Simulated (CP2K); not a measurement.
# CH7AlSn (SMILES [CH3][AlH][SnH3]), step by step, part 2 of 4

CP2K 2026.2. Earlier steps stand in the parts before.

### 3 The triplet: energy and gradient at AM1 (run 2)

qs.inp

```
&global
  project qs
  run_type ENERGY_FORCE
  print_level MEDIUM
&end

&force_eval
  method QS
  &dft
    multiplicity 3
    spin_polarized T
    &qs
      method AM1
      eps_default 1.0E-10
      &se
        &coulomb
          cutoff [angstrom] 50
          rc_range [angstrom] 0
        &end
        &exchange
          cutoff [angstrom] 50
          rc_range [angstrom] 0
        &end
      &end
    &end
    &poisson
      periodic NONE
      poisson_solver ANALYTIC
    &end
    &scf
      scf_guess ATOMIC
      eps_scf 1.0E-06
      max_scf 100
      added_mos 4
      &diagonalization
        algorithm STANDARD
      &end
      &mixing
        method DIRECT_P_MIXING
        alpha 0.4
      &end
    &end
    &print
      &moments
        periodic F
        reference COM
        max_moment 1
      &end
      &mo ON
        energies T
        occupation_numbers T
        ndigits 6
        &each
          qs_scf 0
        &end
        add_last NUMERIC
      &end
      &hirshfeld OFF
      &end
    &end
  &end
  &subsys
    &cell
      abc 20.6 20.9 20.6
      periodic NONE
    &end
    &coord
      C      8.754190    11.855245     9.241166
      Al    10.167768    10.793809     9.271740
      Sn    11.069388     9.619166    11.247633
      H      9.052302    12.879410     8.888636
      H      8.229073    11.978610    10.216802
      H      8.001548    11.473063     8.500341
      H     10.836145    10.620666     8.004886
      H     11.069284     8.020590    10.961041
      H     10.210960     9.900867    12.595115
      H     12.598452    10.105200    11.499450
    &end
  &end
  &print
    &forces ON
    &end
  &end
&end
```

Started as:

```console
$ OMP_NUM_THREADS=1 cp2k.psmp -i qs.inp -o qs.out
```

Output, cut to the lines that bear on the results:

```text
CP2K| version string:                                       CP2K version 2026.2
[...]
 GLOBAL| Method name                                                        CP2K
[...]
 GLOBAL| Run type                                                   ENERGY_FORCE
[...]
                             - Atoms:                                         10
[...]
                             - Spherical basis functions:                     19
[...]
 Number of electrons:                                                         10
[...]
  *** SCF run converged in    20 steps ***
  Core-core repulsion energy [eV]:                            702.02819991232343
  Core Hamiltonian energy [eV]:                              -502.31570673761871
  Two-electron integral energy [eV]:                        -1106.91953423584482
  Electronic energy [eV]:                                   -1055.77547385554135
  Total energy [eV]:                                         -353.74727394321775
  Atomic reference energy [eV]:                               357.50423829775355
  Heat of formation [kcal/mol]:                                86.63766306479747
[...]
 ENERGY| Total FORCE_EVAL ( QS ) energy [hartree]            -12.999973680427878
[...]
```

Run time: 0.44 s. Hardware: 1 thread of Arm Neoverse N1, shared host; peak memory 0.14 GiB.

(Part 2 of 4 ends here.)
